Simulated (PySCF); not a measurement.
# GeH₉NSi₂: core binding energies at several levels of theory, part 2 of 2

PySCF 2.14.0. Atoms count from 0. Earlier steps stand in the parts before.

### 8 Core holes by ΔSCF: SCAN, X2C

The job: settings as JSON, then the geometry in Å.

```
{"job": {"kind": "xps", "basis": "pcX-1"}, "charge": 0, "multiplicity": 1}
Si    -0.114034     1.619630     0.574579
N     -0.237095    -0.029863    -0.000228
Si    -1.793272    -0.753564    -0.348947
Ge     1.272002    -1.116735     0.052067
H     -1.211791     2.429632    -0.034270
H     -0.228406     1.730900     2.064659
H      1.215331     2.177958     0.179977
H     -2.708958     0.294601    -0.891757
H     -1.610594    -1.845171    -1.353539
H     -2.444308    -1.354162     0.859925
H      1.440351    -1.751973     1.447722
H      1.081939    -2.219087    -1.002976
H      2.489106    -0.232622    -0.266693
```

Method: delta-SCF UKS SCAN, pcX-1 on the ionised atom, pcseg-1 elsewhere, spin-free X2C.

The log of the run:

```text
ground state, core basis on atom 0 (Si), 144 functions
  cycle   1  E = -2734.23461099  |g| = 5.02e-01
  cycle   2  E = -2734.05538007  |g| = 9.81e-01
  cycle   3  E = -2734.28694649  |g| = 1.06e-01
  cycle   4  E = -2734.29022361  |g| = 2.52e-02
  cycle   5  E = -2734.29041434  |g| = 3.77e-03
  cycle   6  E = -2734.29041644  |g| = 1.50e-03
  cycle   7  E = -2734.29041957  |g| = 3.02e-04
  E(ground) = -2734.44577555 Eh
hole in Si 1s of atom 0
  cycle   1  E = -2665.35247411  |g| = 4.35e+00
  cycle   2  E = -2665.53441300  |g| = 2.06e+00
  cycle   3  E = -2666.14062253  |g| = 6.61e-01
  cycle   4  E = -2666.36639228  |g| = 2.74e-01
  cycle   5  E = -2666.39382339  |g| = 1.62e-01
  cycle   6  E = -2666.40678444  |g| = 2.78e-02
  cycle   7  E = -2666.40712537  |g| = 6.68e-03
  cycle   8  E = -2666.40715428  |g| = 1.92e-03
  cycle   9  E = -2666.40715680  |g| = 3.25e-04
  E(ion) = -2666.57113138 Eh   <S^2> = 0.7521   hole on atom = 1.000   binding energy = 1846.963 eV
hole in Si 2p of atom 0
  cycle   1  E = -2730.00979245  |g| = 1.23e+00
  cycle   2  E = -2729.93501225  |g| = 1.03e+00
  cycle   3  E = -2730.30162807  |g| = 2.17e-01
  cycle   4  E = -2730.32371270  |g| = 1.22e-01
  cycle   5  E = -2730.32935828  |g| = 5.88e-02
  cycle   6  E = -2730.33119213  |g| = 5.41e-03
  cycle   7  E = -2730.33120959  |g| = 1.79e-03
  cycle   8  E = -2730.33121064  |g| = 3.19e-04
  E(ion) = -2730.49780674 Eh   <S^2> = 0.7515   hole on atom = 1.002   binding energy = 107.430 eV
  2p3/2 = 107.196 eV   2p1/2 = 107.817 eV
ground state, core basis on atom 1 (N), 132 functions
  cycle   1  E = -2734.19381021  |g| = 4.76e-02
  cycle   2  E = -2734.19318434  |g| = 7.11e-02
  cycle   3  E = -2734.19422508  |g| = 1.68e-02
  cycle   4  E = -2734.19429911  |g| = 3.50e-03
  cycle   5  E = -2734.19430419  |g| = 5.82e-04
  cycle   6  E = -2734.19430030  |g| = 8.20e-05
  E(ground) = -2734.38899322 Eh
hole in N 1s of atom 1
  cycle   1  E = -2718.62016850  |g| = 1.88e+00
  cycle   2  E = -2717.59273674  |g| = 2.25e+00
  cycle   3  E = -2719.26568311  |g| = 4.73e-01
  cycle   4  E = -2719.34682148  |g| = 1.30e-01
  cycle   5  E = -2719.35493222  |g| = 1.64e-02
  cycle   6  E = -2719.35512578  |g| = 5.91e-03
  cycle   7  E = -2719.35514936  |g| = 1.39e-03
  cycle   8  E = -2719.35515033  |g| = 5.55e-04
  cycle   9  E = -2719.35514890  |g| = 1.08e-04
  E(ion) = -2719.54948065 Eh   <S^2> = 0.7680   hole on atom = 1.000   binding energy = 403.804 eV
```

It took 12 s on 1 thread of Arm Neoverse V2, shared host; peak memory 0.43 GiB.

The holes in one table. −ε is the ground-state orbital energy:

| hole | stands for | environment | ΔSCF (eV; 2p as the shell's mean) | −ε (eV) | ⟨S²⟩ |
| --- | --- | --- | --- | --- | --- |
| Si1s on Si0 | Si0, Si2 | silicon bonded to N, 3 H | 1846.96 | 1793.7 | 0.752 |
| Si2p on Si0 | Si0, Si2 | silicon bonded to N, 3 H | 107.40 | 96.5 | 0.751 |
| N1s on N1 | N1 | nitrogen bonded to Ge, 2 Si | 403.80 | 385.6 | 0.768 |

Each hole run stands for the others of its class of like atoms.

With the spin-orbit splitting: Si0 2p3/2 107.20, 2p1/2 107.82 eV. The table gives each 2p level as the mean over the whole 2p shell (two parts 2p3/2, one part 2p1/2), which differs a little from the single hole in the log.

### 9 X-ray photoelectron lines: SCAN, X2C

Same as in step 8 but for these lines:

```diff
@@ -1,2 +1,2 @@
-{"job": {"kind": "xps", "basis": "pcX-1"}, "charge": 0, "multiplicity": 1}
+{"job": {"kind": "xps", "basis": "def2-TZVP"}, "charge": 0, "multiplicity": 1}
 Si    -0.114034     1.619630     0.574579
```

With the program's defaults for keys left out, this is: delta-SCF UKS SCAN, def2-TZVP on the ionised atom, pcseg-1 elsewhere, spin-free X2C.

The log of the run:

```text
ground state, core basis on atom 0 (Si), 141 functions
  cycle   1  E = -2734.18105239  |g| = 5.09e-01
  cycle   2  E = -2733.99558867  |g| = 9.95e-01
  cycle   3  E = -2734.23426202  |g| = 1.11e-01
  cycle   4  E = -2734.23784053  |g| = 2.45e-02
  cycle   5  E = -2734.23802488  |g| = 4.16e-03
  cycle   6  E = -2734.23803269  |g| = 1.74e-03
  cycle   7  E = -2734.23803204  |g| = 2.83e-04
  E(ground) = -2734.39418611 Eh
hole in Si 1s of atom 0
  cycle   1  E = -2665.28165101  |g| = 2.95e+00
  cycle   2  E = -2665.33518420  |g| = 1.70e+00
  cycle   3  E = -2665.97729259  |g| = 5.91e-01
  cycle   4  E = -2666.19187258  |g| = 2.23e-01
  cycle   5  E = -2666.20467161  |g| = 1.57e-01
  cycle   6  E = -2666.21741421  |g| = 1.36e-02
  cycle   7  E = -2666.21750480  |g| = 4.29e-03
  cycle   8  E = -2666.21751871  |g| = 8.76e-04
  cycle   9  E = -2666.21751988  |g| = 3.35e-04
  E(ion) = -2666.38196317 Eh   <S^2> = 0.7520   hole on atom = 1.000   binding energy = 1850.707 eV
hole in Si 2p of atom 0
  cycle   1  E = -2729.95756513  |g| = 1.18e+00
  cycle   2  E = -2729.84722011  |g| = 9.86e-01
  cycle   3  E = -2730.23192339  |g| = 2.65e-01
  cycle   4  E = -2730.26686799  |g| = 1.35e-01
  cycle   5  E = -2730.27428965  |g| = 5.58e-02
  cycle   6  E = -2730.27595588  |g| = 6.66e-03
  cycle   7  E = -2730.27598394  |g| = 1.11e-03
  cycle   8  E = -2730.27598724  |g| = 3.76e-04
  E(ion) = -2730.44450016 Eh   <S^2> = 0.7514   hole on atom = 1.003   binding energy = 107.476 eV
  2p3/2 = 107.250 eV   2p1/2 = 107.862 eV
ground state, core basis on atom 1 (N), 139 functions
  cycle   1  E = -2734.22565464  |g| = 2.27e-02
  cycle   2  E = -2734.22558122  |g| = 2.78e-02
  cycle   3  E = -2734.22576017  |g| = 1.27e-02
  cycle   4  E = -2734.22579723  |g| = 1.37e-03
  cycle   5  E = -2734.22579937  |g| = 3.20e-04
  E(ground) = -2734.42088279 Eh
hole in N 1s of atom 1
  cycle   1  E = -2718.64694621  |g| = 1.82e+00
  cycle   2  E = -2717.65957516  |g| = 2.06e+00
  cycle   3  E = -2719.22867641  |g| = 5.61e-01
  cycle   4  E = -2719.35607076  |g| = 1.30e-01
  cycle   5  E = -2719.36468208  |g| = 1.52e-02
  cycle   6  E = -2719.36482002  |g| = 4.73e-03
  cycle   7  E = -2719.36483871  |g| = 1.35e-03
  cycle   8  E = -2719.36483961  |g| = 5.96e-04
  cycle   9  E = -2719.36484161  |g| = 1.59e-04
  E(ion) = -2719.55935947 Eh   <S^2> = 0.7670   hole on atom = 1.000   binding energy = 404.403 eV
```

Run time: 17 s. Hardware: 1 thread of Arm Neoverse V2, shared host; peak memory 0.44 GiB.

The holes in one table. −ε is the ground-state orbital energy:

| hole | stands for | environment | ΔSCF (eV; 2p as the shell's mean) | −ε (eV) | ⟨S²⟩ |
| --- | --- | --- | --- | --- | --- |
| Si1s on Si0 | Si0, Si2 | silicon bonded to N, 3 H | 1850.71 | 1794.6 | 0.752 |
| Si2p on Si0 | Si0, Si2 | silicon bonded to N, 3 H | 107.45 | 96.5 | 0.751 |
| N1s on N1 | N1 | nitrogen bonded to Ge, 2 Si | 404.40 | 385.7 | 0.767 |

Each hole run stands for the others of its class of like atoms.

With the spin-orbit splitting: Si0 2p3/2 107.25, 2p1/2 107.86 eV. The table gives each 2p level as the mean over the whole 2p shell (two parts 2p3/2, one part 2p1/2), which differs a little from the single hole in the log.

### 10 X-ray photoelectron lines: SCAN, non-relativistic

Same as in step 9 but for these lines:

```diff
@@ -1,2 +1,2 @@
-{"job": {"kind": "xps", "basis": "def2-TZVP"}, "charge": 0, "multiplicity": 1}
+{"job": {"kind": "xps", "x2c": false}, "charge": 0, "multiplicity": 1}
 Si    -0.114034     1.619630     0.574579
```

With the program's defaults for keys left out, this is: delta-SCF UKS SCAN, pcX-2 on the ionised atom, pcseg-1 elsewhere, non-relativistic.

The log of the run:

```text
ground state, core basis on atom 0 (Si), 164 functions
  cycle   1  E = -2715.83358196  |g| = 6.03e-01
  cycle   2  E = -2715.65378303  |g| = 9.99e-01
  cycle   3  E = -2715.88505558  |g| = 1.95e-01
  cycle   4  E = -2715.89454216  |g| = 4.65e-02
  cycle   5  E = -2715.89515468  |g| = 6.59e-03
  cycle   6  E = -2715.89516388  |g| = 2.39e-03
  cycle   7  E = -2715.89516474  |g| = 3.94e-04
  E(ground) = -2716.05035118 Eh
hole in Si 1s of atom 0
  cycle   1  E = -2647.12650682  |g| = 4.32e+00
  cycle   2  E = -2647.20737435  |g| = 2.12e+00
  cycle   3  E = -2647.86067635  |g| = 7.18e-01
  cycle   4  E = -2648.12966217  |g| = 3.01e-01
  cycle   5  E = -2648.16089679  |g| = 1.78e-01
  cycle   6  E = -2648.17648048  |g| = 3.22e-02
  cycle   7  E = -2648.17691464  |g| = 8.23e-03
  cycle   8  E = -2648.17695487  |g| = 2.17e-03
  cycle   9  E = -2648.17695760  |g| = 4.50e-04
  E(ion) = -2648.33920477 Eh   <S^2> = 0.7522   hole on atom = 1.000   binding energy = 1842.514 eV
hole in Si 2p of atom 0
  cycle   1  E = -2711.61852688  |g| = 1.23e+00
  cycle   2  E = -2711.50794778  |g| = 1.07e+00
  cycle   3  E = -2711.90508484  |g| = 2.50e-01
  cycle   4  E = -2711.93254956  |g| = 1.40e-01
  cycle   5  E = -2711.94001261  |g| = 6.35e-02
  cycle   6  E = -2711.94213164  |g| = 7.21e-03
  cycle   7  E = -2711.94215562  |g| = 2.37e-03
  cycle   8  E = -2711.94216240  |g| = 3.47e-04
  E(ion) = -2712.10844135 Eh   <S^2> = 0.7516   hole on atom = 1.002   binding energy = 107.265 eV
  2p3/2 = 107.038 eV   2p1/2 = 107.655 eV
ground state, core basis on atom 1 (N), 153 functions
  cycle   1  E = -2715.87293108  |g| = 4.80e-02
  cycle   2  E = -2715.87293342  |g| = 1.88e-02
  cycle   3  E = -2715.87287759  |g| = 2.57e-02
  cycle   4  E = -2715.87304645  |g| = 4.87e-03
  cycle   5  E = -2715.87305633  |g| = 4.67e-04
  E(ground) = -2716.06620434 Eh
hole in N 1s of atom 1
  cycle   1  E = -2700.30407350  |g| = 1.88e+00
  cycle   2  E = -2699.27483812  |g| = 2.27e+00
  cycle   3  E = -2700.96072071  |g| = 4.55e-01
  cycle   4  E = -2701.03480939  |g| = 1.39e-01
  cycle   5  E = -2701.04410142  |g| = 1.70e-02
  cycle   6  E = -2701.04429328  |g| = 6.75e-03
  cycle   7  E = -2701.04432418  |g| = 1.50e-03
  cycle   8  E = -2701.04432482  |g| = 6.16e-04
  cycle   9  E = -2701.04432188  |g| = 1.43e-04
  E(ion) = -2701.23684608 Eh   <S^2> = 0.7684   hole on atom = 1.000   binding energy = 403.527 eV
```

Wall time 18 s (1 thread of Arm Neoverse V2, shared host); peak memory 0.5 GiB.

The holes in one table. −ε is the ground-state orbital energy:

| hole | stands for | environment | ΔSCF (eV; 2p as the shell's mean) | −ε (eV) | ⟨S²⟩ |
| --- | --- | --- | --- | --- | --- |
| Si1s on Si0 | Si0, Si2 | silicon bonded to N, 3 H | 1842.51 | 1789.5 | 0.752 |
| Si2p on Si0 | Si0, Si2 | silicon bonded to N, 3 H | 107.24 | 96.5 | 0.752 |
| N1s on N1 | N1 | nitrogen bonded to Ge, 2 Si | 403.53 | 385.6 | 0.768 |

Each hole run stands for the others of its class of like atoms.

With the spin-orbit splitting: Si0 2p3/2 107.04, 2p1/2 107.65 eV. The table gives each 2p level as the mean over the whole 2p shell (two parts 2p3/2, one part 2p1/2), which differs a little from the single hole in the log.

### 11 Summary of results

The summary covers parts 1 to 2.

| quantity | value |
| --- | --- |
| point group | Cs |
| rotational constants (main isotopes) | 3.01, 1.80, 1.17 GHz |
| Si1s binding energies, SCAN/pcX-2 | Si0 1846.85 eV |
| Si2p binding energies, SCAN/pcX-2 | Si0 107.19 eV |
| N1s binding energies, SCAN/pcX-2 | N1 403.73 eV |
| Si1s binding energies, B3LYP/pcX-2 | Si0 1845.52 eV |
| Si2p binding energies, B3LYP/pcX-2 | Si0 107.18 eV |
| N1s binding energies, B3LYP/pcX-2 | N1 403.52 eV |
| Si1s binding energies, PBE0/pcX-2 | Si0 1844.66 eV |
| Si2p binding energies, PBE0/pcX-2 | Si0 106.83 eV |
| N1s binding energies, PBE0/pcX-2 | N1 403.17 eV |
| Si1s binding energies, PBE/pcX-2 | Si0 1843.49 eV |
| Si2p binding energies, PBE/pcX-2 | Si0 106.49 eV |
| N1s binding energies, PBE/pcX-2 | N1 402.87 eV |
| Si1s binding energies, HF/pcX-2 | Si0 1847.84 eV |
| Si2p binding energies, HF/pcX-2 | Si0 106.70 eV |
| N1s binding energies, HF/pcX-2 | N1 403.09 eV |
| Si1s binding energies, SCAN/pcX-1 | Si0 1846.96 eV |
| Si2p binding energies, SCAN/pcX-1 | Si0 107.40 eV |
| N1s binding energies, SCAN/pcX-1 | N1 403.80 eV |
| Si1s binding energies, SCAN/def2-TZVP | Si0 1850.71 eV |
| Si2p binding energies, SCAN/def2-TZVP | Si0 107.45 eV |
| N1s binding energies, SCAN/def2-TZVP | N1 404.40 eV |
| Si1s binding energies, SCAN/pcX-2, non-relativistic | Si0 1842.51 eV |
| Si2p binding energies, SCAN/pcX-2, non-relativistic | Si0 107.24 eV |
| N1s binding energies, SCAN/pcX-2, non-relativistic | N1 403.53 eV |

**Reading.** Over 5 steps the energy fell by 0.234 eV; of the close pairs, Ge3–H12 changed most, 1.454 to 1.538 Å.
